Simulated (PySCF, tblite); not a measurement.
**C3H9Ge2NO: geometry, infrared bands and NMR shifts**

Wanted: the infrared bands and NMR shifts of C3H9Ge2NO (`C#CC[NH][GeH2][O][GeH3]`), by calculation.

The runs use tblite 0.8.0 and PySCF 2.14.0, with density-fitted response routines of our own; the level of theory stands in each step. All values are computed, except where a source is named. Atoms count from 0, in the outputs and in this text.

### Step 1. Starting geometry

16 atoms, charge 0, multiplicity 1; geometry from: force field or distance geometry start.

Bonds of the start (Å): C0–C1 1.22, C1–C2 1.45, C2–N3 1.41, N3–Ge4 1.84, Ge4–O5 1.79, O5–Ge6 1.77, C0–H7 1.08, C2–H8 1.13, C2–H9 1.11, N3–H10 1.05, Ge4–H11 1.56, Ge4–H12 1.55, Ge6–H13 1.53, Ge6–H14 1.55, Ge6–H15 1.57.

### Step 2. Relaxing the molecule with GFN2-xTB

What the job is given:

```
{"job": {"kind": "relax", "xc": "GFN2-xTB", "basis": "xTB"}, "charge": 0, "multiplicity": 1}
C     -2.971400     0.944300     1.760700
C     -2.616500     0.584200     0.646600
C     -2.141400     0.134600    -0.645700
N     -0.975100    -0.643100    -0.520100
Ge     0.473000     0.161800     0.275700
O      1.890100    -0.863200    -0.107900
Ge     3.327600     0.025100    -0.623100
H     -3.313400     1.271200     2.726200
H     -1.943300     1.027500    -1.306300
H     -3.000900    -0.377800    -1.127800
H     -1.143100    -1.636000    -0.221200
H      0.674200     1.618000    -0.260400
H      0.257500     0.221600     1.810100
H      3.190800     1.549700    -0.638500
H      3.710400    -0.440000    -2.055400
H      4.573900    -0.301500     0.275700
```

On the command line:

```console
$ OMP_NUM_THREADS=1 python probes_run.py task.json out
```

One launch serves the whole session: the jobs run in the order shown.

The program printed:

```text
step      E/eV     max force
  0    -592.99070    3.147
  1    -593.02746    6.851
  2    -593.19782    1.872
  3    -593.26605    0.747
  4    -593.31274    0.601
  5    -593.35282    0.573
  6    -593.36663    0.313
  7    -593.37784    0.236
  8    -593.38474    0.251
  9    -593.39407    0.267
 10    -593.40132    0.208
 11    -593.40751    0.182
 12    -593.41235    0.227
 13    -593.41686    0.232
 14    -593.42135    0.221
 15    -593.42544    0.163
 16    -593.42869    0.155
 17    -593.43178    0.147
 18    -593.43547    0.212
 19    -593.43986    0.230
 20    -593.44411    0.174
 21    -593.44748    0.133
 22    -593.45024    0.135
 23    -593.45315    0.196
 24    -593.45698    0.252
 25    -593.46188    0.248
 26    -593.46665    0.175
 27    -593.46991    0.120
 28    -593.47194    0.102
 29    -593.47369    0.115
 30    -593.47577    0.132
 31    -593.47837    0.131
 32    -593.48125    0.116
 33    -593.48389    0.132
 34    -593.48626    0.126
 35    -593.48862    0.148
 36    -593.49095    0.158
 37    -593.49302    0.134
 38    -593.49461    0.084
 39    -593.49568    0.085
 40    -593.49648    0.067
 41    -593.49723    0.069
 42    -593.49801    0.067
 43    -593.49883    0.071
 44    -593.49967    0.060
 45    -593.50051    0.069
 46    -593.50123    0.064
 47    -593.50197    0.067
 48    -593.50276    0.067
 49    -593.50355    0.060
 50    -593.50427    0.072
 51    -593.50493    0.076
 52    -593.50565    0.074
 53    -593.50657    0.074
 54    -593.50769    0.079
 55    -593.50893    0.105
 56    -593.51035    0.111
 57    -593.51236    0.142
 58    -593.51533    0.169
 59    -593.51899    0.164
 60    -593.52244    0.142
 61    -593.52513    0.128
 62    -593.52719    0.121
 63    -593.52916    0.132
 64    -593.53134    0.130
 65    -593.53352    0.090
 66    -593.53499    0.101
 67    -593.53606    0.109
 68    -593.53737    0.110
 69    -593.53986    0.090
 70    -593.54142    0.078
 71    -593.54297    0.090
 72    -593.54413    0.099
 73    -593.54575    0.121
 74    -593.54872    0.132
 75    -593.55248    0.129
 76    -593.55694    0.285
 77    -593.56138    0.290
 78    -593.56476    0.479
 79    -593.56953    0.345
 80    -593.57311    0.202
 81    -593.57675    0.211
 82    -593.57929    0.149
 83    -593.58197    0.237
 84    -593.58299    0.311
 85    -593.58870    0.245
 86    -593.59062    0.143
 87    -593.59253    0.118
 88    -593.59355    0.122
 89    -593.59491    0.081
 90    -593.59566    0.113
 91    -593.59658    0.076
 92    -593.59720    0.064
 93    -593.59768    0.045
 94    -593.59797    0.035
 95    -593.59818    0.033
 96    -593.59837    0.036
 97    -593.59857    0.039
 98    -593.59876    0.036
 99    -593.59894    0.034
100    -593.59912    0.035
101    -593.59932    0.035
102    -593.59954    0.032
103    -593.59982    0.037
104    -593.60015    0.038
105    -593.60052    0.047
106    -593.60095    0.059
107    -593.60139    0.042
108    -593.60181    0.051
109    -593.60218    0.047
110    -593.60256    0.042
111    -593.60305    0.048
112    -593.60376    0.072
113    -593.60464    0.078
114    -593.60547    0.056
115    -593.60605    0.051
116    -593.60641    0.063
117    -593.60669    0.058
118    -593.60702    0.052
119    -593.60753    0.051
120    -593.60793    0.050
121    -593.60835    0.038
122    -593.60857    0.021
123    -593.60866    0.020
124    -593.60872    0.020
125    -593.60880    0.021
126    -593.60892    0.026
127    -593.60908    0.028
128    -593.60926    0.031
129    -593.60942    0.028
130    -593.60953    0.031
131    -593.60960    0.028
132    -593.60968    0.022
133    -593.60979    0.022
134    -593.60990    0.023
135    -593.60998    0.021
136    -593.61001    0.013
137    -593.61002    0.009
```

Hardware: 1 thread of Arm Neoverse N1, shared host.

Relaxation path: (not every step is listed)

```
step  energy from step 0 (eV)  largest force (eV/Å)
   0                   0.0000                3.1470
   1                  -0.0368                6.8508
   2                  -0.2071                1.8718
   3                  -0.2754                0.7470
   4                  -0.3220                0.6014
   5                  -0.3621                0.5730
   6                  -0.3759                0.3133
   7                  -0.3871                0.2356
   8                  -0.3940                0.2506
  20                  -0.4534                0.1743
  32                  -0.4906                0.1163
  44                  -0.5090                0.0595
  56                  -0.5197                0.1111
  68                  -0.5467                0.1097
  80                  -0.5824                0.2024
  92                  -0.6065                0.0639
 104                  -0.6095                0.0384
 116                  -0.6157                0.0628
 128                  -0.6186                0.0310
 132                  -0.6190                0.0220
 133                  -0.6191                0.0221
 134                  -0.6192                0.0233
 135                  -0.6193                0.0214
 136                  -0.6193                0.0127
 137                  -0.6193                0.0094
```

Close pairs (by a distance rule), those that changed most:

```
   bond  before (Å)  after (Å)  change (Å)
Ge6–H15       1.571      1.498      -0.073
Ge4–H11       1.565      1.509      -0.055
Ge6–H14       1.554      1.502      -0.052
  C2–N3       1.407      1.459      +0.051
 Ge4–O5       1.791      1.742      -0.048
Ge4–H12       1.551      1.510      -0.040
 N3–H10       1.050      1.013      -0.037
  C2–H8       1.128      1.095      -0.033
```

The next job starts from the end point, and lists it.

### Step 3. Infrared spectrum with GFN2-xTB

What the job is given:

```
{"job": {"kind": "ir", "xc": "GFN2-xTB", "basis": "xTB"}, "charge": 0, "multiplicity": 1}
C     -3.363725    -0.044596     1.684149
C     -2.783059     0.116559     0.649836
C     -1.996171     0.267222    -0.561551
N     -0.580402    -0.028838    -0.372254
Ge     0.567039     1.175774     0.348991
O      2.123712     0.393925     0.331920
Ge     3.244128    -0.416814    -0.718767
H     -3.900835    -0.175242     2.575945
H     -2.077263     1.300811    -0.913750
H     -2.401127    -0.396408    -1.336470
H     -0.454914    -0.980451    -0.047080
H      0.548634     2.375637    -0.566576
H      0.440436     1.560924     1.803981
H      4.114702     0.631106    -1.347656
H      2.503127    -1.203726    -1.761539
H      4.008118    -1.299456     0.219410
```

The program printed:

```text
mode    cm-1     km/mol
  1       6.8      0.12
  2      23.5      0.15
  3      36.1      0.69
  4      53.0      0.50
  5      84.5      5.37
  6     147.5      5.02
  7     185.3      0.88
  8     253.4     10.90
  9     294.2      1.20
 10     333.2      4.66
 11     485.4     60.63
 12     493.8     25.36
 13     512.2     83.59
 14     577.6     61.68
 15     583.0     58.60
 16     600.4    148.58
 17     621.4    343.62
 18     641.1    426.66
 19     650.4    245.23
 20     691.4     45.68
 21     734.4    144.32
 22     794.6     44.66
 23     801.4    124.88
 24     808.5    178.77
 25     811.8    202.37
 26     954.4     18.12
 27     963.7      3.53
 28    1085.7     79.89
 29    1153.7     21.37
 30    1280.3      7.47
 31    1331.3     45.78
 32    1435.2      2.75
 33    1885.0    186.65
 34    1918.8    370.33
 35    1928.3    215.54
 36    2003.2    525.42
 37    2028.9    535.56
 38    2284.2      6.11
 39    2893.2     43.86
 40    2929.2     31.78
 41    3373.9      5.04
 42    3392.4      3.38
```

Hardware: 1 thread of Arm Neoverse N1, shared host.

The strongest bands and the atoms that carry them (share of the mass-weighted mode):

```
cm⁻¹  km/mol                                   atoms
 621   343.6    H7 26 %, H12 15 %, H10 14 %, N3 12 %
 641   426.7                        H7 49 %, O5 14 %
 650   245.2                        H7 34 %, O5 19 %
 812   202.4  H11 33 %, H12 27 %, H13 17 %, H14 12 %
1919   370.3                      H11 71 %, H12 18 %
1928   215.5            H14 41 %, H13 29 %, H15 20 %
2003   525.4                      H13 50 %, H14 47 %
2029   535.6                      H15 76 %, H13 16 %
```

### Step 4. Nuclear shieldings: PBE0/pcSseg-1

Same as in step 3 but for these lines:

```diff
@@ -1,2 +1,2 @@
-{"job": {"kind": "ir", "xc": "GFN2-xTB", "basis": "xTB"}, "charge": 0, "multiplicity": 1}
+{"job": {"kind": "nmr", "xc": "PBE0", "basis": "pcSseg-1"}, "charge": 0, "multiplicity": 1}
 C     -3.363725    -0.044596     1.684149
```

Level: GIAO PBE0/pcSseg-1 NMR shielding, non-relativistic, gas phase.

The program printed:

```text
coarse grid: 62920 points
cycle   1  E = -4402.1538732101  dE = -4.618e-01  |g| = 1.494e+00  |ddm| = 3.987e+00
cycle   2  E = -4401.7196984834  dE =  4.342e-01  |g| = 2.073e+00  |ddm| = 2.227e+00
cycle   3  E = -4402.3450105559  dE = -6.253e-01  |g| = 4.602e-01  |ddm| = 1.737e+00
cycle   4  E = -4402.3821071198  dE = -3.710e-02  |g| = 9.643e-02  |ddm| = 3.465e-01
cycle   5  E = -4402.3828927697  dE = -7.856e-04  |g| = 3.862e-02  |ddm| = 8.592e-02
cycle   6  E = -4402.3831963659  dE = -3.036e-04  |g| = 1.276e-02  |ddm| = 3.906e-02
cycle   7  E = -4402.3832269931  dE = -3.063e-05  |g| = 5.431e-03  |ddm| = 1.108e-02
cycle   8  E = -4402.3832338398  dE = -6.847e-06  |g| = 9.883e-04  |ddm| = 4.302e-03
final grid: 130248 points
cycle   9  E = -4402.3832140041  dE =  2.368e-07  |g| = 1.485e-03  |ddm| = 2.460e-03
cycle  10  E = -4402.3832128199  dE =  1.184e-06  |g| = 2.701e-03  |ddm| = 2.780e-03
cycle  11  E = -4402.3832144534  dE = -1.633e-06  |g| = 3.460e-04  |ddm| = 1.858e-03
cycle  12  E = -4402.3832144810  dE = -2.760e-08  |g| = 5.085e-05  |ddm| = 2.763e-04
cycle  13  E = -4402.3832144816  dE = -5.584e-10  |g| = 7.124e-06  |ddm| = 5.518e-05
converged SCF energy = -4402.3832144816

GIAO shielding tensors (ppm)
atom      isotropic    diamagn.    paramagn.     s11        s22        s33       span
  0 C      108.804     255.725    -146.922     40.804     46.143    239.463    198.658
  1 C       97.318     267.034    -169.716     -9.230      3.045    298.141    307.371
  2 C      151.767     239.261     -87.494    127.350    153.665    174.285     46.935
  3 N      222.910     328.848    -105.938    186.244    220.300    262.187     75.942
  4 Ge    1329.082    2757.258   -1428.176   1272.413   1296.001   1418.831    146.419
  5 O      349.671     409.912     -60.240    259.497    362.208    427.309    167.812
  6 Ge    1409.680    2755.870   -1346.190   1275.965   1312.132   1640.942    364.978
  7 H       29.937      33.472      -3.536     25.008     25.185     39.617     14.609
  8 H       28.284      27.399       0.885     23.192     28.383     33.276     10.084
  9 H       27.759      26.316       1.443     21.147     27.536     34.594     13.446
 10 H       31.320      36.951      -5.632     22.155     32.226     39.578     17.422
 11 H       26.545      29.893      -3.348     20.126     21.698     37.810     17.684
 12 H       25.965      29.763      -3.798     18.699     21.686     37.511     18.812
 13 H       26.689      28.173      -1.485     19.571     22.457     38.037     18.466
 14 H       26.568      29.609      -3.042     18.978     24.085     36.640     17.661
 15 H       26.728      28.751      -2.024     19.575     22.480     38.128     18.553
```

It took 80 s on 1 thread of Arm Neoverse N1, shared host; peak memory 1.1 GiB.

The references, computed at this level on geometries of the same kind, shield at (ppm): ¹H TMS 31.72, ¹³C TMS 186.9, ¹⁵N NH3 267.7, ¹⁷O H2O 336.1, ⁷³Ge GeMe4 1331. Their shielding less the atom's gives the shift. The references are single molecules in the gas phase, so shifts against H2O, NH3, PH3, H3PO4 or CFCl3 are not on the usual liquid scales and can be off by tens of ppm. Atoms listed in one row are averaged.

```
        atoms                                    environment  σ (ppm)  δ (ppm)
           C1                                  alkyne carbon     97.3     89.6
           C0                         terminal alkyne carbon    108.8     78.1
           C2                propargylic sp3 CH2 bonded to N    151.8     35.2
     H11, H12         hydrogen on a germanium bonded to N, O    26.25     5.46
H13, H14, H15            hydrogen on a germanium bonded to O    26.66     5.06
       H8, H9  hydrogen on a propargylic sp3 CH2 bonded to N    28.02     3.70
           H7           hydrogen on a terminal alkyne carbon    29.94     1.78
          H10         hydrogen on a nitrogen bonded to C, Ge    31.32     0.40
           N3                    nitrogen bonded to C, Ge, H    222.9     44.8
          Ge4                  germanium bonded to N, O, 2 H     1329        2
          Ge6                     germanium bonded to O, 3 H     1410      -79
           O5                          oxygen bonded to 2 Ge    349.7    -13.6
```

Charges from the same density, by scheme (e):

```
atoms  Mulliken    IAO  Hirshfeld  ESP fit
   C0     -0.33  -0.25      -0.12    -0.48
   C1      0.10  -0.05      -0.05     0.03
   C2      0.06  -0.16      -0.01     0.00
   N3     -0.73  -0.65      -0.25    -0.74
  Ge4      0.93   0.99       0.44     0.76
   O5     -0.93  -0.84      -0.35    -0.55
  Ge6      0.57   0.75       0.38     0.49
```

Mayer bond orders: C0–C1 2.60, C1–C2 1.01, C2–N3 1.01, N3–Ge4 0.86, Ge4–O5 0.81, O5–Ge6 0.80.

### Step 5. What came out

```
                                                              quantity                             value
                             strongest single infrared mode (GFN2-xTB)             2029 cm⁻¹, 536 km/mol
                                          zero-point energy (GFN2-xTB)                     63.0 kcal/mol
                                ¹³C shifts against TMS (PBE0/pcSseg-1)              89.6, 78.1, 35.2 ppm
¹H shifts against TMS (PBE0/pcSseg-1, means over atoms taken as alike)  5.46, 5.06, 3.70, 1.78, 0.40 ppm
                                ¹⁵N shifts against NH3 (PBE0/pcSseg-1)                          44.8 ppm
                             ⁷³Ge shifts against GeMe4 (PBE0/pcSseg-1)                        2, -79 ppm
                                ¹⁷O shifts against H2O (PBE0/pcSseg-1)                         -13.6 ppm
```

What this shows: Relaxing lowered the energy by 0.619 eV in 137 steps; the close pair that moved most is Ge6–H15, from 1.571 to 1.498 Å. No mode is imaginary among the 42: a minimum at this level. The strongest single mode, at 2029 cm⁻¹, moves mainly H15. GFN2-xTB is a fitted tight-binding method: band positions and strengths are rough. Its intensities can rank the bands wrongly. At PBE0/pcSseg-1: The widest tensor belongs to Ge6: span 365 ppm, with a paramagnetic part of -1346 ppm. Spin-orbit coupling is left out, which matters for shieldings and couplings at and beside the heavy atoms.
